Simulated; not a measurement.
# AlInSbN: lattice vibrations and screening, part 3 of 4

This session takes AlInSbN and sets out to relax the cell, relax to small forces and stress and compute the phonons at Γ and, if it has a gap, its response to an electric field.

DFT PBEsol, scalar-relativistic, plane waves, PAW. Earlier steps stand in the parts before. The cell was made up by rule, so the compound may not exist in this form.

## Step 5: A stricter relaxation, with the smearing for a metal

Response functions are second derivatives at a minimum, so forces and stress are first brought close to zero on the mesh and occupations that the response runs use.

Input file input.yaml:

```yaml
crystal:
  lattice:
    - [3.2428252867, 0.0, 0.0]
    - [0.0, 4.2798524983, 0.0]
    - [0.0, 0.0, 5.8877015957]
  atoms:
    - { symbol: Al, position: [0.0, 0.0, -0.0789060732] }
    - { symbol: In, position: [0.5, 0.5, 0.6203522877] }
    - { symbol: Sb, position: [0.0, 0.5, 0.1965951265] }
    - { symbol: "N", position: [0.5, 0.0, 0.761958659] }
basis:
  ecutwfc: 420
kpoints:
  mp_grid: { grid: [14, 10, 8] }
hamiltonian:
  xc: pbesol
scf:
  occupations: { method: fermi_dirac, width: 0.15 }
output:
  forces: true
  stress: true
  eigenvalues: true
relax:
  adjacent_minimum: "off"
  f_tol: 0.001
  max_steps: 60
  cell: { stress_tol: 0.01 }
```

Launch:

```bash
$ dft run input.yaml --threads 2 --pin off --max-ram 6144MiB --backend cpu --events-out ev --progress --plain --runs-dir out
```

The program printed:

```text
Warning: RAYON_NUM_THREADS=2 ignored (pool sized by the plan → 2); use --threads N
band count auto-derived: 23 (N_el = 36.0; filled up to band 18; 22 by the electrons, moments and atoms)
[... 9 set-up lines as earlier in the session ...]
Crystal: 4 atoms, lattice volume = 81.714 Å³
Basis set: ecut = 420 eV, 1607 PW (Γ), exchange–correlation on 48×60×80 points (8 copies of the dense FFT grid, shifted against one another)
Bands: 23, of which v1, the nominal top of the filled ones, is band 18 counted from 1 (17 counted from 0)
[... 1 set-up line as earlier in the session ...]
Space group: Pmm2 (ITA 25), of the structure as read, at distance tolerance 4.3e-5 Å
k-points: 240 of 1120 (time reversal used)
[... 16 set-up lines as earlier in the session ...]
SCF iter   1: F=—  HF=-12837.176420 eV  |F-HF|=—  |Δ(HF+E_count)|=         —  Δρ=7.62e-3  dr2=5.50e-2  ethr=1.77e-3  ⟨swp⟩=6.2  Hψ=28314  notcnv=0
preconditioner: auto → LDOS  [metal: Δε(μ)=0.017 eV  Ē_g=12.557 eV  σ=0.150 eV  W_gap=0.03  n_scr=16 (ndim 8)  ℏωp=20.9 eV  f_vac=0.032  D(μ)=1.13/eV (n_scr^D=4)  β→1.0]
SCF iter   2: F=—  HF=-12837.166488 eV  |F-HF|=—  |Δ(HF+E_count)|=   9.93e-3  Δρ=3.67e-3  dr2=9.64e-3  ethr=1.53e-4  ⟨swp⟩=2.0  Hψ=10846  notcnv=0
SCF iter   3: F=—  HF=-12837.163752 eV  |F-HF|=—  |Δ(HF+E_count)|=   2.74e-3  Δρ=8.75e-4  dr2=8.27e-4  ethr=2.68e-5  ⟨swp⟩=2.0  Hψ=8664  notcnv=0
SCF iter   4: F=—  HF=-12837.163518 eV  |F-HF|=—  |Δ(HF+E_count)|=   2.34e-4  Δρ=2.57e-4  dr2=7.77e-5  ethr=2.30e-6  ⟨swp⟩=2.0  Hψ=9724  notcnv=0
SCF iter   5: F=—  HF=-12837.163513 eV  |F-HF|=—  |Δ(HF+E_count)|=   5.74e-6  Δρ=6.72e-5  dr2=5.60e-6  ethr=2.16e-7  ⟨swp⟩=2.0  Hψ=9783  notcnv=0
SCF iter   6: F=—  HF=-12837.163512 eV  |F-HF|=—  |Δ(HF+E_count)|=   8.46e-7  Δρ=2.14e-5  dr2=3.71e-7  ethr=1.55e-8  ⟨swp⟩=2.3  Hψ=9021  notcnv=0
SCF iter   7: F=-12837.163512 eV  HF=-12837.163512 eV  |F-HF|=3.28e-9  |Δ(HF+E_count)|=   3.49e-8  Δρ=6.23e-6  dr2=2.02e-8  ethr=2.78e-10  ⟨swp⟩=6.3  Hψ=24448  notcnv=0
SCF 1 converged in 7 iterations: F = -12837.163512 eV  dr2 = 2.02e-8
relax step   1: F+E_penalty+E_count = -12837.16351189 eV  Δ(F+E_penalty+E_count) = +0.000e0 eV  max|allowed force component| = 3.649e-2 eV/Å  Δτ_max = 0.0000 Å  P = +0.121 GPa  Ω = 81.714 Å³  (7 SCF iters, dr2 threshold 1.00e-7 eV, accepted)
Crystal: 4 atoms, lattice volume = 82.221 Å³
Basis set: ecut = 420 eV, 1623 PW (Γ), exchange–correlation on 48×60×80 points (8 copies of the dense FFT grid, shifted against one another)
[... 2 set-up lines as earlier in the session ...]
iter 1 solved again at ethr=2.48e-6 eV; its pass at ethr=3.10e-3 eV (dr2=8.93e-4 eV) is discarded
SCF iter   1: F=—  HF=-12837.163856 eV  |F-HF|=—  |Δ(HF+E_count)|=         —  Δρ=7.90e-4  dr2=8.51e-4  ethr=2.48e-6  ⟨swp⟩=1.8  Hψ=30363  notcnv=0
preconditioner: auto → LDOS  [metal: Δε(μ)=0.008 eV  Ē_g=12.576 eV  σ=0.150 eV  W_gap=0.01  n_scr=16 (ndim 8)  ℏωp=20.9 eV  f_vac=0.031  D(μ)=1.22/eV (n_scr^D=4)  β→1.0]
SCF iter   2: F=—  HF=-12837.163834 eV  |F-HF|=—  |Δ(HF+E_count)|=   2.13e-5  Δρ=6.22e-4  dr2=5.67e-4  ethr=2.36e-6  ⟨swp⟩=2.0  Hψ=8756  notcnv=0
SCF iter   3: F=—  HF=-12837.163671 eV  |F-HF|=—  |Δ(HF+E_count)|=   1.63e-4  Δρ=1.18e-4  dr2=2.25e-5  ethr=1.58e-6  ⟨swp⟩=2.0  Hψ=8635  notcnv=0
SCF iter   4: F=—  HF=-12837.163683 eV  |F-HF|=—  |Δ(HF+E_count)|=   1.17e-5  Δρ=3.22e-5  dr2=8.83e-7  ethr=6.26e-8  ⟨swp⟩=2.0  Hψ=9834  notcnv=0
SCF iter   5: F=-12837.163683 eV  HF=-12837.163683 eV  |F-HF|=6.07e-9  |Δ(HF+E_count)|=   2.15e-7  Δρ=8.11e-6  dr2=4.32e-8  ethr=1.11e-9  ⟨swp⟩=6.5  Hψ=25296  notcnv=0
SCF 2 converged in 5 iterations: F = -12837.163683 eV  dr2 = 4.32e-8
relax step   2: F+E_penalty+E_count = -12837.16368291 eV  Δ(F+E_penalty+E_count) = -1.710e-4 eV  max|allowed force component| = 4.399e-2 eV/Å  Δτ_max = 0.0106 Å  P = -0.230 GPa  Ω = 82.221 Å³  energy of the carried Pulay correction = -4.992e-4 eV  (5 SCF iters, dr2 threshold 4.00e-7 eV, accepted)
Crystal: 4 atoms, lattice volume = 81.983 Å³
Basis set: ecut = 420 eV, 1615 PW (Γ), exchange–correlation on 48×60×80 points (8 copies of the dense FFT grid, shifted against one another)
iter 1 solved again at ethr=5.51e-7 eV; its pass at ethr=3.10e-3 eV (dr2=1.98e-4 eV) is discarded
SCF iter   1: F=—  HF=-12837.164417 eV  |F-HF|=—  |Δ(HF+E_count)|=         —  Δρ=4.54e-4  dr2=2.10e-4  ethr=5.51e-7  ⟨swp⟩=2.1  Hψ=29689  notcnv=0
preconditioner: auto → LDOS  [metal: Δε(μ)=0.012 eV  Ē_g=12.590 eV  σ=0.150 eV  W_gap=0.02  n_scr=16 (ndim 8)  ℏωp=20.9 eV  f_vac=0.030  D(μ)=1.21/eV (n_scr^D=4)  β→1.0]
SCF iter   2: F=—  HF=-12837.164404 eV  |F-HF|=—  |Δ(HF+E_count)|=   1.25e-5  Δρ=2.98e-4  dr2=9.17e-5  ethr=5.51e-7  ⟨swp⟩=2.0  Hψ=8676  notcnv=0
SCF iter   3: F=—  HF=-12837.164379 eV  |F-HF|=—  |Δ(HF+E_count)|=   2.55e-5  Δρ=5.80e-5  dr2=5.29e-6  ethr=2.55e-7  ⟨swp⟩=2.0  Hψ=9604  notcnv=0
SCF iter   4: F=-12837.164377 eV  HF=-12837.164377 eV  |F-HF|=8.42e-8  |Δ(HF+E_count)|=   1.38e-6  Δρ=1.48e-5  dr2=1.77e-7  ethr=1.11e-9  ⟨swp⟩=4.2  Hψ=28401  notcnv=0
SCF 3 converged in 4 iterations: F = -12837.164377 eV  dr2 = 1.77e-7
relax step   3: F+E_penalty+E_count = -12837.16437725 eV  Δ(F+E_penalty+E_count) = -6.943e-4 eV  max|allowed force component| = 8.589e-3 eV/Å  Δτ_max = 0.0050 Å  P = -0.011 GPa  Ω = 81.983 Å³  energy of the carried Pulay correction = -2.651e-4 eV  (4 SCF iters, dr2 threshold 4.00e-7 eV, accepted)
Crystal: 4 atoms, lattice volume = 81.969 Å³
iter 1 solved again at ethr=7.03e-9 eV; its pass at ethr=3.10e-3 eV (dr2=2.53e-6 eV) is discarded
SCF iter   1: F=—  HF=-12837.164387 eV  |F-HF|=—  |Δ(HF+E_count)|=         —  Δρ=6.02e-5  dr2=2.90e-6  ethr=7.03e-9  ⟨swp⟩=2.8  Hψ=29885  notcnv=0
preconditioner: auto → LDOS  [metal: Δε(μ)=0.003 eV  Ē_g=12.589 eV  σ=0.150 eV  W_gap=0.00  n_scr=16 (ndim 8)  ℏωp=20.9 eV  f_vac=0.030  D(μ)=1.21/eV (n_scr^D=4)  β→1.0]
SCF iter   2: F=—  HF=-12837.164400 eV  |F-HF|=—  |Δ(HF+E_count)|=   1.35e-5  Δρ=2.20e-5  dr2=8.16e-7  ethr=7.03e-9  ⟨swp⟩=2.0  Hψ=9890  notcnv=0
SCF iter   3: F=—  HF=-12837.164400 eV  |F-HF|=—  |Δ(HF+E_count)|=   2.34e-7  Δρ=7.27e-6  dr2=6.51e-8  ethr=2.27e-9  ⟨swp⟩=2.0  Hψ=9874  notcnv=0
SCF iter   4: F=-12837.164400 eV  HF=-12837.164400 eV  |F-HF|=2.77e-9  |Δ(HF+E_count)|=   1.73e-8  Δρ=1.70e-6  dr2=3.68e-9  ethr=1.28e-11  ⟨swp⟩=3.3  Hψ=22574  notcnv=0
SCF 4 converged in 4 iterations: F = -12837.164400 eV  dr2 = 3.68e-9
relax step   4: F+E_penalty+E_count = -12837.16440000 eV  Δ(F+E_penalty+E_count) = -2.275e-5 eV  max|allowed force component| = 3.607e-3 eV/Å  Δτ_max = 0.0010 Å  P = +0.006 GPa  Ω = 81.969 Å³  energy of the carried Pulay correction = -2.509e-4 eV  (4 SCF iters, dr2 threshold 4.61e-9 eV, accepted)
Crystal: 4 atoms, lattice volume = 81.974 Å³
iter 1 solved again at ethr=4.90e-10 eV; its pass at ethr=3.10e-3 eV (dr2=1.76e-7 eV) is discarded
SCF iter   1: F=—  HF=-12837.164381 eV  |F-HF|=—  |Δ(HF+E_count)|=         —  Δρ=1.02e-5  dr2=1.82e-7  ethr=4.90e-10  ⟨swp⟩=2.3  Hψ=29574  notcnv=0
preconditioner: auto → LDOS  [metal: Δε(μ)=0.009 eV  Ē_g=12.589 eV  σ=0.150 eV  W_gap=0.02  n_scr=16 (ndim 8)  ℏωp=20.9 eV  f_vac=0.030  D(μ)=1.21/eV (n_scr^D=4)  β→1.0]
SCF iter   2: F=—  HF=-12837.164395 eV  |F-HF|=—  |Δ(HF+E_count)|=   1.40e-5  Δρ=6.61e-6  dr2=9.27e-8  ethr=4.90e-10  ⟨swp⟩=2.0  Hψ=9942  notcnv=0
SCF iter   3: F=—  HF=-12837.164395 eV  |F-HF|=—  |Δ(HF+E_count)|=   2.17e-8  Δρ=1.95e-6  dr2=6.34e-9  ethr=2.58e-10  ⟨swp⟩=2.0  Hψ=9867  notcnv=0
SCF iter   4: F=-12837.164395 eV  HF=-12837.164395 eV  |F-HF|=5.09e-11  |Δ(HF+E_count)|=   1.70e-9  Δρ=2.87e-7  dr2=9.33e-11  ethr=2.26e-12  ⟨swp⟩=3.1  Hψ=22460  notcnv=0
SCF 5 converged in 4 iterations: F = -12837.164395 eV  dr2 = 9.33e-11
relax step   5: F+E_penalty+E_count = -12837.16439501 eV  Δ(F+E_penalty+E_count) = +4.991e-6 eV  max|allowed force component| = 1.148e-3 eV/Å  Δτ_max = 0.0002 Å  P = -0.000 GPa  Ω = 81.974 Å³  energy of the carried Pulay correction = -2.567e-4 eV  (4 SCF iters, dr2 threshold 8.13e-10 eV, accepted)
Crystal: 4 atoms, lattice volume = 81.975 Å³
iter 1 solved again at ethr=2.77e-11 eV; its pass at ethr=3.10e-3 eV (dr2=9.96e-9 eV) is discarded
SCF iter   1: F=—  HF=-12837.164380 eV  |F-HF|=—  |Δ(HF+E_count)|=         —  Δρ=3.17e-6  dr2=1.00e-8  ethr=2.77e-11  ⟨swp⟩=2.4  Hψ=29634  notcnv=0
SCF iter   2: F=—  HF=-12837.164394 eV  |F-HF|=—  |Δ(HF+E_count)|=   1.40e-5  Δρ=1.66e-6  dr2=2.14e-9  ethr=2.77e-11  ⟨swp⟩=2.0  Hψ=9985  notcnv=0
SCF iter   3: F=—  HF=-12837.164394 eV  |F-HF|=—  |Δ(HF+E_count)|=  5.58e-10  Δρ=5.65e-7  dr2=3.00e-10  ethr=5.95e-12  ⟨swp⟩=2.0  Hψ=9866  notcnv=0
SCF iter   4: F=-12837.164394 eV  HF=-12837.164394 eV  |F-HF|=2.36e-11  |Δ(HF+E_count)|=  7.09e-11  Δρ=1.12e-7  dr2=2.37e-11  ethr=1.00e-12  ⟨swp⟩=5.0  Hψ=20865  notcnv=0
SCF 6 converged in 4 iterations: F = -12837.164394 eV  dr2 = 2.37e-11
relax step   6: F+E_penalty+E_count = -12837.16439417 eV  Δ(F+E_penalty+E_count) = +8.318e-7 eV  max|allowed force component| = 5.645e-4 eV/Å  Δτ_max = 0.0000 Å  P = -0.000 GPa  Ω = 81.975 Å³  energy of the carried Pulay correction = -2.576e-4 eV  (4 SCF iters, dr2 threshold 8.24e-11 eV, accepted)
[... 1 set-up line as earlier in the session ...]
iter 1 solved again at ethr=3.36e-7 eV; its pass at ethr=3.10e-3 eV (dr2=1.21e-4 eV) is discarded
SCF iter   1: F=—  HF=-12837.164659 eV  |F-HF|=—  |Δ(HF+E_count)|=         —  Δρ=2.19e-5  dr2=4.55e-8  ethr=3.36e-7  ⟨swp⟩=2.9  Hψ=41027  notcnv=0
eigensolver tolerance schedule: the retry pair's looser diagonalisation over-reported the residual by 2659.75 of it (diagonalisation noise at 0.41 of the residual, at the tolerance the schedule requests for it); recorded, not acted on — ethr = c·dr2/N_el stays at c = 1.0e-1
SCF iter   2: F=—  HF=-12837.164676 eV  |F-HF|=—  |Δ(HF+E_count)|=   1.67e-5  Δρ=3.67e-6  dr2=1.34e-8  ethr=1.26e-10  ⟨swp⟩=3.0  Hψ=11261  notcnv=0
SCF iter   3: F=—  HF=-12837.164676 eV  |F-HF|=—  |Δ(HF+E_count)|=   4.13e-9  Δρ=1.31e-6  dr2=1.44e-9  ethr=3.71e-11  ⟨swp⟩=2.0  Hψ=9639  notcnv=0
SCF iter   4: F=—  HF=-12837.164676 eV  |F-HF|=—  |Δ(HF+E_count)|=  2.69e-10  Δρ=4.02e-7  dr2=2.61e-10  ethr=3.99e-12  ⟨swp⟩=2.0  Hψ=9867  notcnv=0
SCF iter   5: F=—  HF=-12837.164676 eV  |F-HF|=—  |Δ(HF+E_count)|=  6.37e-11  Δρ=1.15e-7  dr2=8.64e-12  ethr=1.00e-12  ⟨swp⟩=2.3  Hψ=8972  notcnv=0
SCF iter   6: F=-12837.164676 eV  HF=-12837.164676 eV  |F-HF|=3.64e-12  |Δ(HF+E_count)|=  9.09e-12  Δρ=2.69e-8  dr2=5.27e-13  ethr=1.00e-12  ⟨swp⟩=5.7  Hψ=23209  notcnv=0
SCF 7 converged in 6 iterations: F = -12837.164676 eV  dr2 = 5.27e-13
relax step   7: F+E_penalty+E_count = -12837.16467568 eV  Δ(F+E_penalty+E_count) = -2.815e-4 eV  max|allowed force component| = 5.217e-4 eV/Å  Δτ_max = 0.0000 Å  P = +0.003 GPa  Ω = 81.975 Å³  stress off target by 1.36e-2 GPa  SCF on the basis re-selected at this cell (its energy is not comparable with the rows above)  (6 SCF iters)
basis re-selected at this cell: Δ(F+E_penalty+E_count) = -2.815e-4 eV, ΔP = +0.004 GPa vs the last step (what re-selecting the basis moved, of the pressure what is left beyond the Pulay correction that the steps carried, after the strain that the cell walked since its last selection, with what the two solves' SCF thresholds leave and, on support functions, any second-order correction that the steps lacked; it is no measure of the basis error at this ecutwfc). This SCF's stress stands 1.36e-2 GPa from its target on what of the cell is left free (relax.cell.stress_tol is 1.00e-2 GPa) and its largest allowed force component is 5.22e-4 eV/Å (relax.f_tol is 1.00e-3 eV/Å): not within both, so this SCF does not close the relaxation
Crystal: 4 atoms, lattice volume = 81.982 Å³
iter 1 solved again at ethr=1.32e-9 eV; its pass at ethr=3.10e-3 eV (dr2=4.74e-7 eV) is discarded
SCF iter   1: F=—  HF=-12837.164656 eV  |F-HF|=—  |Δ(HF+E_count)|=         —  Δρ=1.87e-5  dr2=4.39e-7  ethr=1.32e-9  ⟨swp⟩=2.7  Hψ=30640  notcnv=0
preconditioner: auto → LDOS  [metal: Δε(μ)=0.003 eV  Ē_g=12.588 eV  σ=0.150 eV  W_gap=0.00  n_scr=16 (ndim 8)  ℏωp=20.9 eV  f_vac=0.030  D(μ)=1.21/eV (n_scr^D=4)  β→1.0]
SCF iter   2: F=—  HF=-12837.164670 eV  |F-HF|=—  |Δ(HF+E_count)|=   1.41e-5  Δρ=1.29e-5  dr2=2.34e-7  ethr=1.22e-9  ⟨swp⟩=2.0  Hψ=8698  notcnv=0
SCF iter   3: F=—  HF=-12837.164670 eV  |F-HF|=—  |Δ(HF+E_count)|=   6.32e-8  Δρ=2.93e-6  dr2=1.48e-8  ethr=6.51e-10  ⟨swp⟩=2.0  Hψ=9308  notcnv=0
SCF iter   4: F=-12837.164670 eV  HF=-12837.164670 eV  |F-HF|=1.42e-10  |Δ(HF+E_count)|=   3.71e-9  Δρ=6.13e-7  dr2=3.49e-10  ethr=1.28e-12  ⟨swp⟩=3.5  Hψ=23822  notcnv=0
SCF 8 converged in 4 iterations: F = -12837.164670 eV  dr2 = 3.49e-10
relax step   8: F+E_penalty+E_count = -12837.16466991 eV  Δ(F+E_penalty+E_count) = +5.776e-6 eV  max|allowed force component| = 7.503e-4 eV/Å  Δτ_max = 0.0002 Å  P = +0.001 GPa  Ω = 81.982 Å³  energy of the carried Pulay correction = -6.785e-6 eV  (4 SCF iters, dr2 threshold 4.63e-10 eV, accepted)
iter 1 solved again at ethr=3.39e-7 eV; its pass at ethr=3.10e-3 eV (dr2=1.22e-4 eV) is discarded
SCF iter   1: F=—  HF=-12837.164660 eV  |F-HF|=—  |Δ(HF+E_count)|=         —  Δρ=3.90e-6  dr2=7.67e-9  ethr=3.39e-7  ⟨swp⟩=2.9  Hψ=41026  notcnv=0
eigensolver tolerance schedule: the retry pair's looser diagonalisation over-reported the residual by 15894.07 of it (diagonalisation noise at an unbounded share of the residual, at the tolerance the schedule requests for it); recorded, not acted on — ethr = c·dr2/N_el stays at c = 1.0e-1
SCF iter   2: F=—  HF=-12837.164677 eV  |F-HF|=—  |Δ(HF+E_count)|=   1.68e-5  Δρ=3.17e-6  dr2=1.18e-8  ethr=2.13e-11  ⟨swp⟩=3.8  Hψ=14752  notcnv=0
SCF iter   3: F=—  HF=-12837.164677 eV  |F-HF|=—  |Δ(HF+E_count)|=   3.21e-9  Δρ=1.37e-6  dr2=1.85e-9  ethr=2.13e-11  ⟨swp⟩=2.6  Hψ=9096  notcnv=0
SCF iter   4: F=—  HF=-12837.164677 eV  |F-HF|=—  |Δ(HF+E_count)|=  2.67e-10  Δρ=8.52e-7  dr2=8.14e-10  ethr=5.13e-12  ⟨swp⟩=1.0  Hψ=5528  notcnv=0
SCF iter   5: F=—  HF=-12837.164677 eV  |F-HF|=—  |Δ(HF+E_count)|=  2.22e-10  Δρ=1.83e-7  dr2=4.84e-11  ethr=2.26e-12  ⟨swp⟩=2.4  Hψ=8504  notcnv=0
SCF iter   6: F=-12837.164677 eV  HF=-12837.164677 eV  |F-HF|=3.64e-12  |Δ(HF+E_count)|=  1.09e-11  Δρ=3.17e-8  dr2=8.34e-13  ethr=1.00e-12  ⟨swp⟩=5.0  Hψ=25424  notcnv=0
SCF 9 converged in 6 iterations: F = -12837.164677 eV  dr2 = 8.34e-13
relax step   9: F+E_penalty+E_count = -12837.16467712 eV  Δ(F+E_penalty+E_count) = -7.217e-6 eV  max|allowed force component| = 7.537e-4 eV/Å  Δτ_max = 0.0000 Å  P = +0.001 GPa  Ω = 81.982 Å³  stress off target by 4.44e-3 GPa  SCF on the basis re-selected at this cell (its energy is not comparable with the rows above)  (6 SCF iters)
basis re-selected at this cell: Δ(F+E_penalty+E_count) = -7.217e-6 eV, ΔP = +0.000 GPa vs the last step (what re-selecting the basis moved, of the pressure what is left beyond the Pulay correction that the steps carried, after the strain that the cell walked since its last selection, with what the two solves' SCF thresholds leave and, on support functions, any second-order correction that the steps lacked; it is no measure of the basis error at this ecutwfc). This SCF's stress stands 4.44e-3 GPa from its target on what of the cell is left free (relax.cell.stress_tol is 1.00e-2 GPa) and its largest allowed force component is 7.54e-4 eV/Å (relax.f_tol is 1.00e-3 eV/Å): within both
SCF converged after 6 iterations
Free energy (F): -12837.164677 eV
Harris-Foulkes:  -12837.164677 eV  (|F-HF|=3.64e-12)
Internal energy: -12837.076970 eV  (E = F + TS)
E sigma→0 (E₀):  -12837.120824 eV
Entropy (-TS):   -0.087707 eV (-21.927 meV/atom)
Fermi energy:    8.949472 eV
--- Per-component energies (eV) ---
  E_band       = -206.960225
  E_kinetic    = 604.478151
  E_local      = -3194.174260  (includes V_loc(G=0)·N_el)
  E_nonlocal   = 789.829061
  E_hartree    = 1357.976413
  E_xc         = -449.883999
  E_vxc        = -301.711326  (∫ρ·V_xc dr)
  E_paw        = -9161.865243  (= ΣΔE_a)
  E_vpaw       = -821.334808  (= ΣTr[D̂ρ^β])
  E_aug_tail   = 0.000110  (compensation charges beyond the density's cutoff)
  E_ewald      = -2784.052202
  E_core_change = 0.614997  (= ΣΔE_core)
  E_smearing   = -0.087707  (= −TS)
  E_closure    = 0.000000  (closes the sum)
  Σ components = -12837.164677   (vs F -12837.164677, Δ=0.00e0)
--- Forces (eV/Å), atoms counted from 1 ---
  atom   1  Al     0.00000000     0.00000000     0.00060029
  atom   2  In     0.00000000     0.00000000     0.00030165
  atom   3  Sb    -0.00000000     0.00000000    -0.00014833
  atom   4  N     -0.00000000    -0.00000000    -0.00075371
  max |Σ_I F_I| component: 1.10e-7 eV/Å
--- Stress (GPa, compression-positive) ---
        0.000945      -0.000000      -0.000000
       -0.000000      -0.003473       0.000000
       -0.000000       0.000000       0.004443
  P = ⅓ Tr σ = 0.0006 GPa (0.006 kbar)
--- Band table (eV; the first three rows and the last of 240) ---
  k-point 0: bands = ["-19.9207", "-19.8546", "-19.7712", "-19.7579", "-19.7444", "-6.9187", "-6.0299", "-5.8474", "-5.8021", "-5.6863", "-5.3703", "-1.6901", "2.4172", "4.2083", "5.5297", "5.6325", "7.3052", "7.7573", "10.2294", "12.2224", "12.8364", "14.1411", "15.6649"]
  k-point 1: bands = ["-19.9207", "-19.8546", "-19.7712", "-19.7579", "-19.7444", "-6.9187", "-6.0298", "-5.8476", "-5.8023", "-5.6863", "-5.3563", "-1.7448", "2.4726", "4.2325", "5.5316", "5.5330", "7.5112", "7.6732", "10.3201", "12.2300", "12.9770", "13.9618", "15.0576"]
  k-point 2: bands = ["-19.9207", "-19.8545", "-19.7712", "-19.7579", "-19.7444", "-6.9187", "-6.0296", "-5.8483", "-5.8029", "-5.6863", "-5.3216", "-1.8734", "2.6039", "4.2939", "5.3290", "5.5360", "7.4775", "8.0361", "10.5498", "12.2484", "13.1752", "13.3154", "14.4787"]
  k-point 239: bands = ["-19.8902", "-19.8265", "-19.7925", "-19.7693", "-19.7178", "-6.3579", "-6.0111", "-5.8913", "-5.7965", "-5.6792", "-4.7528", "0.8992", "2.5352", "3.2539", "4.5477", "5.1829", "5.3623", "5.9933", "10.5235", "11.6039", "11.7783", "13.3850", "13.9268"]
--- Relaxed structure (7 steps of the walk, 7 accepted, 2 SCFs on fresh bases) ---
  F+E_penalty+E_count = -12837.16467712 eV   max|allowed force component| = 7.537e-4 eV/Å   (the final SCF, on the basis selected at the relaxed cell)
  cell:  # Å, volume = 81.9816 Å³
    - [3.2302295824158334, 8.059708767014151e-33, 2.3027739334326147e-33]
    - [1.0637133256469228e-32, 4.284738342837748, 1.704929467523433e-18]
    - [4.180936240387055e-33, 2.3454350238661043e-18, 5.92323184500735]
  atoms:
    - { symbol: Al, position: [2.1382117680737565e-50, -1.9783288864830234e-20, -0.07916513374163153] }
    - { symbol: In, position: [0.49999999999999994, 0.49999999999999994, 0.6214385048280365] }
    - { symbol: Sb, position: [-1.282927060844254e-49, 0.49999999999999994, 0.1957166087311753] }
    - { symbol: N, position: [0.49999999999999994, 3.92222258877437e-21, 0.7620100201824196] }
```

Wall time 2 min (2 threads of Intel Xeon Platinum 8488C (Sapphire Rapids), shared host); peak memory 0.71 GiB.

The steps of the relaxation:

| step | E - E(step 1) (eV/cell) | largest force component (eV/Å) | pressure (GPa) | volume (Å³) |
| --- | --- | --- | --- | --- |
| 1 | 0.0000 | 0.0365 | 0.12 | 81.71 |
| 2 | -0.0002 | 0.0440 | -0.23 | 82.22 |
| 3 | -0.0009 | 0.0086 | -0.01 | 81.98 |
| 4 | -0.0009 | 0.0036 | 0.01 | 81.97 |
| 5 | -0.0009 | 0.0011 | 0.00 | 81.97 |
| 6 | -0.0009 | 0.0006 | 0.00 | 81.98 |
| 7 | -0.0012 | 0.0005 | 0.00 | 81.98 |
| 8 | -0.0012 | 0.0008 | 0.00 | 81.98 |
| 9 | -0.0012 | 0.0008 | 0.00 | 81.98 |

Step 1 is the start. Steps 7, 9 each repeat the geometry before them on a plane-wave basis chosen anew, so the energy can jump there without any move.

|  | before | after | change |
| --- | --- | --- | --- |
| a (Å) | 3.243 | 3.230 | -0.4 % |
| b (Å) | 4.280 | 4.285 | +0.1 % |
| c (Å) | 5.888 | 5.923 | +0.6 % |
| volume (Å³/atom) | 20.43 | 20.50 | +0.3 % |
| shortest distance (Å) | 1.873 | 1.869 | -0.2 % |
| space group (0.01 Å) | Pmm2 | Pmm2 | same |

The run keeps the 4 symmetry operations of the start, so it could not have lowered the symmetry.

(Part 3 of 4 ends here.)
